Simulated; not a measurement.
# Cs4Nb3Re: a trial structure relaxed, part 3 of 3

Aim: relax Cs4Nb3Re from this start, VCu3S4 type (P-43m, No. 215), and see where it ends.

DFT PBE, scalar-relativistic, plane waves, PAW. Earlier steps stand in the parts before.

**4. The relaxation**

input.yaml

```yaml
crystal:
  lattice:
    - [6.09554274, 0.0, 0.0]
    - [0.0, 6.09554274, 0.0]
    - [0.0, 0.0, 6.09554274]
  atoms:
    - { symbol: Cs, position: [0.3025284779, 0.3025284779, 0.3025284779] }
    - { symbol: Cs, position: [0.3025284779, 0.6974715221, 0.6974715221] }
    - { symbol: Cs, position: [0.6974715221, 0.6974715221, 0.3025284779] }
    - { symbol: Cs, position: [0.6974715221, 0.3025284779, 0.6974715221] }
    - { symbol: Nb, position: [0.5, 0.0, 0.0] }
    - { symbol: Nb, position: [0.0, 0.5, 0.0] }
    - { symbol: Nb, position: [0.0, 0.0, 0.5] }
    - { symbol: Re, position: [0.0, 0.0, 0.0] }
basis:
  ecutwfc: 420
kpoints:
  mp_grid: { grid: [6, 6, 6] }
hamiltonian:
  xc: pbe
scf:
  occupations: { method: gaussian, width: 0.1 }
output:
  forces: true
  stress: true
  eigenvalues: true
relax:
  adjacent_minimum: "off"
  f_tol: 0.01
  max_steps: 80
  cell: { stress_tol: 0.05 }
```

Run with:

```
$ dft run input.yaml --threads 1 --pin off --max-ram 2560MiB --backend cpu --events-out ev --progress --plain --runs-dir out
```

The log of the run:

```text
Warning: RAYON_NUM_THREADS=1 ignored (pool sized by the plan → 1); use --threads N
Engine: dft, aarch64-unknown-linux-gnu
Pseudopotentials: kind: paw
Pseudopotential: Cs, paw, valence charge 9, recommended cutoff 420 eV (normal), Cs.paw
Pseudopotential: Nb, paw, valence charge 13, recommended cutoff 420 eV (normal), Nb.paw
Pseudopotential: Re, paw, valence charge 15, recommended cutoff 420 eV (normal), Re.paw
Functional definition: PBE
  parameter kappa = 0.804
  parameter beta = 0.06672455060314922
  exchange = pbe_x(kappa = kappa, mu = beta*pi^2/3)
  correlation = pbe_c(beta = beta)
Crystal: 8 atoms, lattice volume = 226.484 Å³
Basis set: ecut = 420 eV, 4385 PW (Γ), exchange–correlation on 90×90×90 points (8 copies of the dense FFT grid, shifted against one another)
Bands: 54, of which v1, the nominal top of the filled ones, is band 45 counted from 1 (44 counted from 0)
Symmetry: 24 space group operations
Space group: P-43m (ITA 215), of the structure as read, at distance tolerance 6.1e-5 Å
k-points: 20 of 216 (time reversal used)
Non-local potential: Cs, projectors of the file, l = 0: 3, l = 1: 2, l = 2: 2, l = 3: 2
Non-local potential: Nb, projectors of the file, l = 0: 3, l = 1: 2, l = 2: 2, l = 3: 1
Non-local potential: Re, projectors of the file, l = 0: 3, l = 1: 2, l = 2: 2, l = 3: 1
PAW form: soft (Blöchl's): semilocal exchange-correlation on the pseudo side does not see the compensation charge
PAW one-centre angular grid: Cs, 194 points (default); XC on 64 Gauss nodes
PAW one-centre angular grid: Nb, 590 points (default); XC on 64 Gauss nodes
PAW one-centre angular grid: Re, 590 points (default); XC on 64 Gauss nodes
Initial density: superposition of atomic densities (neutral atoms: chi_scale 0, normalization atom), corrected by the library's trained network
Initial wavefunctions: pseudopotential atomic-orbital guess
Functional: x = pbe(κ = 0.804, μ = 0.2195149727645171), c = pbe(β = 0.06672455060314922)
SCF iter   1: F=—  HF=-47188.447882 eV  |F-HF|=—  |Δ(HF+E_count)|=         —  Δρ=1.74e-2  dr2=2.23e0  ethr=1.77e-3  ⟨swp⟩=8.3  Hψ=4489  notcnv=0
preconditioner: auto → Kerker (q_TF=auto, 2.339 Å⁻¹)  [metal: Δε(μ)=0.025 eV  Ē_g=6.331 eV  σ=0.100 eV  W_gap=0.14  n_scr=56 (ndim 8)  ℏωp=17.4 eV  f_vac=0.000  D(μ)=11.83/eV (n_scr^D=92)]
SCF iter   2: F=—  HF=-47188.317761 eV  |F-HF|=—  |Δ(HF+E_count)|=   1.30e-1  Δρ=8.26e-3  dr2=4.40e-1  ethr=1.77e-3  ⟨swp⟩=1.0  Hψ=1260  notcnv=0
SCF iter   3: F=—  HF=-47188.280662 eV  |F-HF|=—  |Δ(HF+E_count)|=   3.71e-2  Δρ=1.89e-3  dr2=1.05e-2  ethr=4.89e-4  ⟨swp⟩=2.0  Hψ=1304  notcnv=0  defer=2
SCF iter   4: F=—  HF=-47188.278879 eV  |F-HF|=—  |Δ(HF+E_count)|=   1.78e-3  Δρ=5.80e-4  dr2=1.57e-3  ethr=1.17e-5  ⟨swp⟩=2.1  Hψ=1859  notcnv=0  defer=2
SCF iter   5: F=—  HF=-47188.278672 eV  |F-HF|=—  |Δ(HF+E_count)|=   2.07e-4  Δρ=1.67e-4  dr2=9.55e-5  ethr=1.74e-6  ⟨swp⟩=2.0  Hψ=1306  notcnv=0  defer=2
SCF iter   6: F=—  HF=-47188.278559 eV  |F-HF|=—  |Δ(HF+E_count)|=   1.12e-4  Δρ=5.46e-5  dr2=1.31e-5  ethr=1.06e-7  ⟨swp⟩=2.0  Hψ=1368  notcnv=0  defer=22
SCF iter   7: F=—  HF=-47188.278559 eV  |F-HF|=—  |Δ(HF+E_count)|=   1.93e-7  Δρ=1.63e-5  dr2=1.02e-6  ethr=1.46e-8  ⟨swp⟩=2.0  Hψ=1297  notcnv=0  defer=22
SCF iter   8: F=-47188.278559 eV  HF=-47188.278559 eV  |F-HF|=4.69e-9  |Δ(HF+E_count)|=   2.29e-7  Δρ=4.19e-6  dr2=5.53e-8  ethr=1.11e-10  ⟨swp⟩=10.6  Hψ=4622  notcnv=0
SCF 1 converged in 8 iterations: F = -47188.278559 eV  dr2 = 5.53e-8
relax step   1: F+E_penalty+E_count = -47188.27855910 eV  Δ(F+E_penalty+E_count) = +0.000e0 eV  max|allowed force component| = 4.167e-3 eV/Å  Δτ_max = 0.0000 Å  P = +0.108 GPa  Ω = 226.484 Å³  (8 SCF iters, dr2 threshold 1.00e-7 eV, accepted)
Crystal: 8 atoms, lattice volume = 227.466 Å³
Basis set: ecut = 420 eV, 4457 PW (Γ), exchange–correlation on 90×90×90 points (8 copies of the dense FFT grid, shifted against one another)
Initial density: handed on by an earlier stage of this run
Initial wavefunctions: those handed on with the density
iter 1 solved again at ethr=1.55e-6 eV; its pass at ethr=3.10e-3 eV (dr2=1.40e-3 eV) is discarded
SCF iter   1: F=—  HF=-47188.278747 eV  |F-HF|=—  |Δ(HF+E_count)|=         —  Δρ=4.93e-4  dr2=1.85e-3  ethr=1.55e-6  ⟨swp⟩=2.1  Hψ=4308  notcnv=0
preconditioner: auto → Kerker (q_TF=auto, 2.338 Å⁻¹)  [metal: Δε(μ)=0.025 eV  Ē_g=6.227 eV  σ=0.100 eV  W_gap=0.14  n_scr=56 (ndim 8)  ℏωp=17.4 eV  f_vac=0.000  D(μ)=10.62/eV (n_scr^D=80)]
SCF iter   2: F=—  HF=-47188.278571 eV  |F-HF|=—  |Δ(HF+E_count)|=   1.76e-4  Δρ=2.20e-4  dr2=4.27e-4  ethr=1.55e-6  ⟨swp⟩=1.4  Hψ=1109  notcnv=0
SCF iter   3: F=—  HF=-47188.278508 eV  |F-HF|=—  |Δ(HF+E_count)|=   6.23e-5  Δρ=5.70e-5  dr2=2.99e-5  ethr=4.74e-7  ⟨swp⟩=2.0  Hψ=1290  notcnv=0
SCF iter   4: F=—  HF=-47188.278509 eV  |F-HF|=—  |Δ(HF+E_count)|=   3.78e-7  Δρ=1.73e-5  dr2=1.24e-6  ethr=3.32e-8  ⟨swp⟩=2.0  Hψ=1586  notcnv=0
SCF iter   5: F=—  HF=-47188.278398 eV  |F-HF|=—  |Δ(HF+E_count)|=   1.11e-4  Δρ=5.72e-6  dr2=1.06e-7  ethr=1.38e-9  ⟨swp⟩=2.0  Hψ=1634  notcnv=0
SCF iter   6: F=-47188.278398 eV  HF=-47188.278398 eV  |F-HF|=1.12e-9  |Δ(HF+E_count)|=   9.52e-9  Δρ=1.46e-6  dr2=5.96e-9  ethr=3.24e-11  ⟨swp⟩=5.4  Hψ=3884  notcnv=0
SCF 2 converged in 6 iterations: F = -47188.278398 eV  dr2 = 5.96e-9
relax step   2: F+E_penalty+E_count = -47188.27839798 eV  Δ(F+E_penalty+E_count) = +1.611e-4 eV  max|allowed force component| = 1.910e-2 eV/Å  Δτ_max = 0.0041 Å  P = -0.061 GPa  Ω = 227.466 Å³  energy of the carried Pulay correction = -8.760e-5 eV  (6 SCF iters, dr2 threshold 2.91e-8 eV, rejected (line search))
Crystal: 8 atoms, lattice volume = 226.963 Å³
iter 1 solved again at ethr=9.94e-7 eV; its pass at ethr=3.10e-3 eV (dr2=8.95e-4 eV) is discarded
SCF iter   1: F=—  HF=-47188.278992 eV  |F-HF|=—  |Δ(HF+E_count)|=         —  Δρ=3.77e-4  dr2=1.13e-3  ethr=9.94e-7  ⟨swp⟩=2.1  Hψ=4304  notcnv=0
preconditioner: auto → Kerker (q_TF=auto, 2.339 Å⁻¹)  [metal: Δε(μ)=0.005 eV  Ē_g=6.243 eV  σ=0.100 eV  W_gap=0.03  n_scr=56 (ndim 8)  ℏωp=17.4 eV  f_vac=0.000  D(μ)=10.55/eV (n_scr^D=80)]
SCF iter   2: F=—  HF=-47188.278875 eV  |F-HF|=—  |Δ(HF+E_count)|=   1.17e-4  Δρ=1.67e-4  dr2=2.69e-4  ethr=9.94e-7  ⟨swp⟩=1.7  Hψ=1140  notcnv=0
SCF iter   3: F=—  HF=-47188.278843 eV  |F-HF|=—  |Δ(HF+E_count)|=   3.23e-5  Δρ=4.54e-5  dr2=2.09e-5  ethr=2.98e-7  ⟨swp⟩=2.0  Hψ=1295  notcnv=0
SCF iter   4: F=—  HF=-47188.278839 eV  |F-HF|=—  |Δ(HF+E_count)|=   3.21e-6  Δρ=1.37e-5  dr2=8.19e-7  ethr=2.33e-8  ⟨swp⟩=2.0  Hψ=1586  notcnv=0
SCF iter   5: F=—  HF=-47188.278724 eV  |F-HF|=—  |Δ(HF+E_count)|=   1.15e-4  Δρ=4.38e-6  dr2=5.90e-8  ethr=9.10e-10  ⟨swp⟩=2.0  Hψ=1651  notcnv=0
SCF iter   6: F=—  HF=-47188.278724 eV  |F-HF|=—  |Δ(HF+E_count)|=   9.65e-9  Δρ=1.10e-6  dr2=3.46e-9  ethr=6.56e-11  ⟨swp⟩=2.0  Hψ=1601  notcnv=0
SCF iter   7: F=—  HF=-47188.278724 eV  |F-HF|=—  |Δ(HF+E_count)|=   1.25e-9  Δρ=2.67e-7  dr2=2.38e-10  ethr=3.84e-12  ⟨swp⟩=2.0  Hψ=1586  notcnv=0
SCF iter   8: F=-47188.278724 eV  HF=-47188.278724 eV  |F-HF|=1.46e-11  |Δ(HF+E_count)|=  7.28e-11  Δρ=8.40e-8  dr2=1.94e-11  ethr=1.00e-12  ⟨swp⟩=4.6  Hψ=3598  notcnv=0
SCF 3 converged in 8 iterations: F = -47188.278724 eV  dr2 = 1.94e-11
relax step   3: F+E_penalty+E_count = -47188.27872419 eV  Δ(F+E_penalty+E_count) = -1.651e-4 eV  max|allowed force component| = 1.386e-3 eV/Å  Δτ_max = 0.0005 Å  P = +0.025 GPa  Ω = 226.963 Å³  energy of the carried Pulay correction = -4.273e-5 eV  (8 SCF iters, accepted)
Initial wavefunctions: pseudopotential atomic-orbital guess (no wavefunctions were taken with the density)
iter 1 solved again at ethr=1.58e-6 eV; its pass at ethr=3.10e-3 eV (dr2=1.42e-3 eV) is discarded
SCF iter   1: F=—  HF=-47188.278864 eV  |F-HF|=—  |Δ(HF+E_count)|=         —  Δρ=3.37e-6  dr2=1.66e-8  ethr=1.58e-6  ⟨swp⟩=3.2  Hψ=7215  notcnv=0
eigensolver tolerance schedule: the retry pair's looser diagonalisation over-reported the residual by 85514.29 of it (diagonalisation noise at an unbounded share of the residual, at the tolerance the schedule requests for it); recorded, not acted on — ethr = c·dr2/N_el stays at c = 1.0e-1
preconditioner: auto → Kerker (q_TF=auto, 2.339 Å⁻¹)  [metal: Δε(μ)=0.005 eV  Ē_g=6.240 eV  σ=0.100 eV  W_gap=0.03  n_scr=56 (ndim 8)  ℏωp=17.4 eV  f_vac=0.000  D(μ)=10.56/eV (n_scr^D=80)]
SCF iter   2: F=—  HF=-47188.278759 eV  |F-HF|=—  |Δ(HF+E_count)|=   1.05e-4  Δρ=1.72e-6  dr2=4.73e-9  ethr=1.85e-11  ⟨swp⟩=4.2  Hψ=3344  notcnv=0
SCF iter   3: F=—  HF=-47188.278759 eV  |F-HF|=—  |Δ(HF+E_count)|=  3.35e-10  Δρ=1.17e-6  dr2=1.80e-9  ethr=5.26e-12  ⟨swp⟩=1.0  Hψ=1080  notcnv=0
iter 4 did not close the SCF: its close was put off for the readings that it lacked (scf_convergence_deferred on its scf_iter line)
SCF iter   4: F=-47188.278759 eV  HF=-47188.278759 eV  |F-HF|=3.64e-11  |Δ(HF+E_count)|=  1.46e-10  Δρ=1.13e-7  dr2=5.68e-11  ethr=2.00e-12  ⟨swp⟩=2.0  Hψ=1329  notcnv=0
iter 5 did not close the SCF: its close was put off for the readings that it lacked (scf_convergence_deferred on its scf_iter line)
SCF iter   5: F=-47188.278759 eV  HF=-47188.278759 eV  |F-HF|=0.00e0  |Δ(HF+E_count)|=    0.00e0  Δρ=3.62e-8  dr2=5.92e-12  ethr=1.00e-12  ⟨swp⟩=1.0  Hψ=1080  notcnv=0
iter 6 did not close the SCF: its close was put off for the readings that it lacked (scf_convergence_deferred on its scf_iter line)
SCF iter   6: F=-47188.278759 eV  HF=-47188.278759 eV  |F-HF|=1.46e-11  |Δ(HF+E_count)|=  1.46e-11  Δρ=3.21e-8  dr2=2.54e-12  ethr=1.00e-12  ⟨swp⟩=1.0  Hψ=1080  notcnv=0
iter 7 did not close the SCF: its close was put off for the readings that it lacked (scf_convergence_deferred on its scf_iter line)
SCF iter   7: F=-47188.278759 eV  HF=-47188.278759 eV  |F-HF|=2.91e-11  |Δ(HF+E_count)|=  7.28e-12  Δρ=2.17e-8  dr2=1.17e-12  ethr=1.00e-12  ⟨swp⟩=1.0  Hψ=1080  notcnv=0
SCF iter   8: F=-47188.278759 eV  HF=-47188.278759 eV  |F-HF|=0.00e0  |Δ(HF+E_count)|=  3.64e-11  Δρ=9.68e-9  dr2=2.09e-13  ethr=1.00e-12  ⟨swp⟩=2.2  Hψ=2476  notcnv=0
SCF 4 converged in 8 iterations: F = -47188.278759 eV  dr2 = 2.09e-13
relax step   4: F+E_penalty+E_count = -47188.27875919 eV  Δ(F+E_penalty+E_count) = -3.500e-5 eV  max|allowed force component| = 1.386e-3 eV/Å  Δτ_max = 0.0000 Å  P = +0.025 GPa  Ω = 226.963 Å³  stress off target by 2.51e-2 GPa  SCF on the basis re-selected at this cell (its energy is not comparable with the rows above)  (8 SCF iters)
basis re-selected at this cell: Δ(F+E_penalty+E_count) = -3.500e-5 eV, ΔP = +0.000 GPa vs the last step (what re-selecting the basis moved, of the pressure what is left beyond the Pulay correction that the steps carried, after the strain that the cell walked since its last selection, with what the two solves' SCF thresholds leave and, on support functions, any second-order correction that the steps lacked; it is no measure of the basis error at this ecutwfc). This SCF's stress stands 2.51e-2 GPa from its target on what of the cell is left free (relax.cell.stress_tol is 5.00e-2 GPa) and its largest allowed force component is 1.39e-3 eV/Å (relax.f_tol is 1.00e-2 eV/Å): within both
SCF converged after 8 iterations
Free energy (F): -47188.278759 eV
Harris-Foulkes:  -47188.278759 eV  (|F-HF|=0.00e0)
Internal energy: -47188.225970 eV  (E = F + TS)
E sigma→0 (E₀):  -47188.252365 eV
Entropy (-TS):   -0.052789 eV (-6.599 meV/atom)
Fermi energy:    11.961309 eV
--- Per-component energies (eV) ---
  E_band       = -681.944906
  E_kinetic    = 2301.072267
  E_local      = -5736.834616  (includes V_loc(G=0)·N_el)
  E_nonlocal   = 547.966068
  E_hartree    = 2101.268393
  E_xc         = -1622.868051
  E_vxc        = -1444.347720  (∫ρ·V_xc dr)
  E_paw        = -38150.825087  (= ΣΔE_a)
  E_vpaw       = -552.337603  (= ΣTr[D̂ρ^β])
  E_aug_tail   = -0.000061  (compensation charges beyond the density's cutoff)
  E_ewald      = -6628.004882
  E_smearing   = -0.052789  (= −TS)
  E_closure    = -0.000000  (closes the sum)
  Σ components = -47188.278759   (vs F -47188.278759, Δ=0.00e0)
--- Forces (eV/Å), atoms counted from 1 ---
  atom   1  Cs    -0.00138602    -0.00138602    -0.00138602
  atom   2  Cs    -0.00138602     0.00138602     0.00138602
  atom   3  Cs     0.00138602     0.00138602    -0.00138602
  atom   4  Cs     0.00138602    -0.00138602     0.00138602
  atom   5  Nb    -0.00000000     0.00000000    -0.00000000
  atom   6  Nb    -0.00000000     0.00000000    -0.00000000
  atom   7  Nb    -0.00000000    -0.00000000    -0.00000000
  atom   8  Re     0.00000000    -0.00000000     0.00000000
  max |Σ_I F_I| component: 8.12e-17 eV/Å
--- Stress (GPa, compression-positive) ---
        0.025072       0.000000       0.000000
        0.000000       0.025072       0.000000
        0.000000       0.000000       0.025072
  P = ⅓ Tr σ = 0.0251 GPa (0.251 kbar)
--- Band table (eV; the first three rows and the last of 20) ---
  k-point 0: bands = ["-67.3978", "-43.1716", "-43.1701", "-43.1701", "-29.2722", "-29.2722", "-29.2722", "-19.3654", "-19.3654", "-19.3654", "-19.3477", "-19.3477", "-19.3477", "-19.2582", "-19.2582", "-19.2582", "-11.3393", "-10.7632", "-10.7632", "-10.7632", "0.3381", "1.1555", "1.1555", "1.5101", "1.5101", "1.5101", "2.4806", "2.4806", "2.4806", "2.6617", "2.6617", "2.6617", "7.9725", "9.5997", "9.5997", "9.8099", "9.8099", "9.8099", "10.0888", "10.9607", "10.9607", "11.8775", "11.8775", "11.8775", "12.2697", "12.5031", "12.5031", "12.5031", "12.6118", "12.6118", "12.6118", "12.9774", "12.9774", "14.2759"]
  k-point 1: bands = ["-67.3978", "-43.1715", "-43.1702", "-43.1701", "-29.2722", "-29.2722", "-29.2718", "-19.3651", "-19.3651", "-19.3649", "-19.3477", "-19.3477", "-19.3477", "-19.2605", "-19.2585", "-19.2585", "-11.3207", "-10.7836", "-10.7634", "-10.7634", "0.3641", "1.1663", "1.2130", "1.5066", "1.5066", "1.5261", "2.4010", "2.4734", "2.4734", "2.5700", "2.6739", "2.6739", "8.1500", "9.6114", "9.6757", "9.7739", "9.8392", "9.8392", "10.3425", "10.8139", "11.0173", "11.8358", "11.8358", "12.0338", "12.1689", "12.3770", "12.3770", "12.4678", "12.5119", "12.8815", "12.8815", "12.9560", "13.1327", "14.0215"]
  k-point 2: bands = ["-67.3978", "-43.1713", "-43.1704", "-43.1701", "-29.2722", "-29.2722", "-29.2709", "-19.3646", "-19.3646", "-19.3640", "-19.3478", "-19.3478", "-19.3478", "-19.2652", "-19.2589", "-19.2589", "-11.2787", "-10.8294", "-10.7638", "-10.7638", "0.4187", "1.1882", "1.3573", "1.4997", "1.4997", "1.5694", "2.2132", "2.3775", "2.4610", "2.4610", "2.6963", "2.6963", "8.5402", "9.6349", "9.7074", "9.9031", "9.9031", "9.9829", "10.5648", "10.9670", "11.1493", "11.7001", "11.7001", "11.8809", "11.9871", "12.4065", "12.4398", "12.4646", "12.4646", "12.7154", "13.0929", "13.0929", "13.4093", "13.5500"]
  k-point 19: bands = ["-67.3978", "-43.1707", "-43.1707", "-43.1707", "-29.2705", "-29.2705", "-29.2705", "-19.3716", "-19.3716", "-19.3716", "-19.3396", "-19.3396", "-19.3396", "-19.2901", "-19.2561", "-19.2561", "-11.2243", "-10.8032", "-10.8032", "-10.8032", "0.4126", "0.9796", "0.9796", "0.9796", "1.8664", "1.8664", "2.5805", "2.5805", "2.5805", "2.6203", "2.6203", "2.6203", "9.1569", "10.6973", "10.6973", "10.6973", "11.0639", "11.0639", "11.0994", "11.0994", "11.0994", "11.4201", "11.4201", "11.4201", "11.8077", "11.8077", "11.8077", "12.0950", "12.1330", "12.1330", "12.2133", "12.2133", "12.2133", "12.4756"]
--- Relaxed structure (3 steps of the walk, 2 accepted, 1 SCFs on fresh bases) ---
  F+E_penalty+E_count = -47188.27875919 eV   max|allowed force component| = 1.386e-3 eV/Å   (the final SCF, on the basis selected at the relaxed cell)
  cell:  # Å, volume = 226.9625 Å³
    - [6.099834577112273, 1.8055593228630336e-34, 1.2839532962581571e-33]
    - [-3.370377402677663e-34, 6.099834577112273, -3.851859888774472e-34]
    - [1.2839532962581571e-33, 6.419766481290786e-35, 6.099834577112273]
  atoms:
    - { symbol: Cs, position: [0.3024824535304211, 0.3024824535304211, 0.3024824535304211] }
    - { symbol: Cs, position: [0.3024824535304211, 0.6975175464695788, 0.6975175464695788] }
    - { symbol: Cs, position: [0.6975175464695788, 0.6975175464695788, 0.3024824535304211] }
    - { symbol: Cs, position: [0.6975175464695788, 0.3024824535304211, 0.6975175464695788] }
    - { symbol: Nb, position: [0.49999999999999994, -2.223350361754453e-21, -6.788140599428347e-36] }
    - { symbol: Nb, position: [-3.335025542631755e-21, 0.49999999999999994, 2.427274517371339e-36] }
    - { symbol: Nb, position: [-3.3350255426317658e-21, -2.2233503617545013e-21, 0.49999999999999994] }
    - { symbol: Re, position: [-3.335025542631549e-21, -2.2233503617544765e-21, 1.4399086119999455e-36] }
```

It took 1.7 min on 1 thread of Arm Neoverse V2, shared host; peak memory 0.55 GiB.

The steps of the relaxation:

| step | E - E(step 1) (eV/cell) | largest force component (eV/Å) | pressure (GPa) | volume (Å³) |
| --- | --- | --- | --- | --- |
| 1 | 0.0000 | 0.0042 | 0.11 | 226.48 |
| 2 | 0.0002 | 0.0191 | -0.06 | 227.47 |
| 3 | -0.0002 | 0.0014 | 0.03 | 226.96 |
| 4 | -0.0002 | 0.0014 | 0.03 | 226.96 |

Step 1 is the start. Step 4 repeats the geometry before it on a plane-wave basis chosen anew for that cell, so its energy need not be comparable with the rows above. Step 2 was tried and not accepted.

|  | before | after | change |
| --- | --- | --- | --- |
| a (Å) | 6.096 | 6.100 | +0.1 % |
| b (Å) | 6.096 | 6.100 | +0.1 % |
| c (Å) | 6.096 | 6.100 | +0.1 % |
| volume (Å³/atom) | 28.31 | 28.37 | +0.2 % |
| shortest distance (Å) | 2.872 | 2.874 | +0.1 % |
| space group (0.01 Å) | P-43m | P-43m | same |

Forces and stress were held to the start's 24 operations: a distortion of lower symmetry was not tested.

**5. Results**

What follows sums up all 3 parts. Changes of volume or cell count from the first structure of part 1.

Formation energies count from the elements, computed with the same settings in runs not shown here.

```
                          quantity                                                                      value
                              cell  a = 6.100 Å, b = 6.100 Å, c = 6.100 Å, α = 90.00°, β = 90.00°, γ = 90.00°
                       space group                                                            P-43m (No. 215)
                            volume                                                              28.37 Å³/atom
                   gap on the mesh                                                               none (metal)
formation energy from the elements                                                             +2.467 eV/atom
```

**Reading.** The space group stayed P-43m, and from the first guess the volume went from 35.02 to 28.37 Å³/atom. The formation energy of +2.47 eV/atom is positive, so the elements lie lower than this structure; another structure of the compound can lie lower. The runs treat Re without spin-orbit coupling.
